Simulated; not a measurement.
# ScIn3: the cost of one run

Program: an electronic-structure code. Level of theory: DFT PBE, scalar-relativistic, plane waves, PAW. These are calculated values, not measurements.

## (1) Starting point

Symmetry: P4mm, No. 99, tetragonal system. The conventional cell has a = 4.460 Å, b = 4.460 Å, c = 28.150 Å, α = 90.00°, β = 90.00°, γ = 90.00°. In (site symmetry 2mm) has 2 Sc at 3.15 Å and 6 In at 3.15 Å as nearest neighbours. Around Sc (site symmetry 4mm) lie 12 In at 3.15 Å. In (site symmetry 4mm) has 8 In at 3.15 Å and 4 Sc at 3.15 Å as nearest neighbours. Around In (site symmetry 2mm) lie 8 In at 3.15 Å and 4 Sc at 3.15 Å. In (site symmetry 4mm) has 4 Sc at 3.15 Å and 8 In at 3.15 Å as nearest neighbours. In (site symmetry 2mm) has 4 Sc at 3.15 Å and 8 In at 3.15 Å as nearest neighbours. Sc (site symmetry 4mm) is surrounded by 8 In at 3.15 Å. Only part of the 9 independent sites is listed.

Coordinates:

```
CELL_PARAMETERS angstrom
4.46000 0.00000 0.00000
0.00000 4.46000 0.00000
0.00000 0.00000 28.15000
ATOMIC_POSITIONS crystal
In 0.00000 0.50000 0.30195
In 0.50000 0.00000 0.30195
Sc 0.00000 0.00000 0.38117
In 0.50000 0.50000 0.38117
In 0.00000 0.50000 0.46039
In 0.50000 0.00000 0.46039
Sc 0.00000 0.00000 0.53961
In 0.50000 0.50000 0.53961
In 0.00000 0.50000 0.61883
In 0.50000 0.00000 0.61883
Sc 0.00000 0.00000 0.69805
In 0.50000 0.50000 0.69805
```

Slab cut from the bulk at the bulk's listed lattice constants, lower half held.

## (2) Relaxing the atoms

input.yaml

```yaml
crystal:
  lattice:
    - [4.46, 0.0, 0.0]
    - [0.0, 4.46, 0.0]
    - [0.0, 0.0, 28.149999762]
  atoms:
    - { symbol: In, position: [0.0, 0.5, 0.3019538214] }
    - { symbol: In, position: [0.5, 0.0, 0.3019538214] }
    - { symbol: Sc, position: [0.0, 0.0, 0.3811722866] }
    - { symbol: In, position: [0.5, 0.5, 0.3811722866] }
    - { symbol: In, position: [0.0, 0.5, 0.4603907622] }
    - { symbol: In, position: [0.5, 0.0, 0.4603907622] }
    - { symbol: Sc, position: [0.0, 0.0, 0.5396092378] }
    - { symbol: In, position: [0.5, 0.5, 0.5396092378] }
    - { symbol: In, position: [0.0, 0.5, 0.6188277134] }
    - { symbol: In, position: [0.5, 0.0, 0.6188277134] }
    - { symbol: Sc, position: [0.0, 0.0, 0.6980461786] }
    - { symbol: In, position: [0.5, 0.5, 0.6980461786] }
basis:
  ecutwfc: 420.0
  fft_grid_basis: typed
kpoints:
  mp_grid: { grid: [6, 6, 1] }
hamiltonian:
  xc: pbe
scf:
  occupations: { method: gaussian, width: 0.1 }
output:
  forces: true
  eigenvalues: true
efield:
  axis: 3
  dipole_correction: true
  ramp_width: 0.04
relax:
  adjacent_minimum: "off"
  f_tol: 0.04
  max_steps: 40
  constraints: [{ sites: [0, 1, 2, 3, 4, 5] }]
```

Command:

```bash
dft run input.yaml --threads 2 --pin off --max-ram 4423MiB --backend cpu --events-out ev --progress --plain --runs-dir out
```

Q: Estimate wall time and peak memory on 2 threads of AMD EPYC 7R43 (Zen 3), shared host.

About 2 min, with a peak of 1.1 GiB.
